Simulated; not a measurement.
# SnH₂+ (doublet): trial inputs and their diagnosis at distance Sn1–H2 = 1.655 Å

1 input is run for SnH₂+ (doublet) as typed; the log has to tell whether the result can be used and what must change.

Program: an electronic-structure code, Gaussian basis. Level of theory: the settings change from run to run. These are calculated values, not measurements.

25 further runs of the same task are left out: 6 for a known fault of the program, 19 that didn't finish.

### 1 The geometry

The geometry derives from a PBE0/def2-TZVP stationary point (not a proven minimum). One bond is set to the value named and the two fragments are kept rigid. No spin-orbit coupling is included. Elements past krypton take def2 core potentials.

3 atoms, charge 1, spin multiplicity 2.

Atoms are counted from 1 here; the program's logs count them from 0.

Bond lengths: Sn1–H2 1.655 Å, Sn1–H3 1.655 Å. Angles: H2–Sn1–H3 180.0°.

### 2 Input 1

in.yaml reads:

```yaml
crystal:
  periodic: [false, false, false]
  atoms:
    - {symbol: Sn, position_ang: [0.000000, 0.000000, 0.000000]}
    - {symbol: H, position_ang: [0.000000, 0.000000, -1.655400]}
    - {symbol: H, position_ang: [0.000000, 0.000000, 1.655400]}
basis:
  gaussian: {orbitals: def2-SVP}
total_charge: 1
magnetization: {spin_polarized: false, initial_magnetization: 1}
correlation: {method: fic_mrcisd_q, electrons: all, active_space: {window: {electrons: 3, orbitals: 3}, places: [1, 2]}}
```

Launch:

```sh
$ dft run in.yaml --threads 1 --pin off --events-out ev --progress --plain --max-ram 2393MiB
```

The program printed:

```text
Error: invalid value for `correlation.active_space`: name one of window, places and ras
```

Wall time 0.03 s (1 thread of Intel Xeon Platinum 8488C, shared host).

**Diagnosis.** The run was refused. The active space is defined twice. Fix: keep one definition.

### 3 Summary

```
input                   level    ended                              cause    time
    1  MRCISD+Q(3,3)/def2-SVP  refused  the active space is defined twice  0.03 s
```

1 refused.
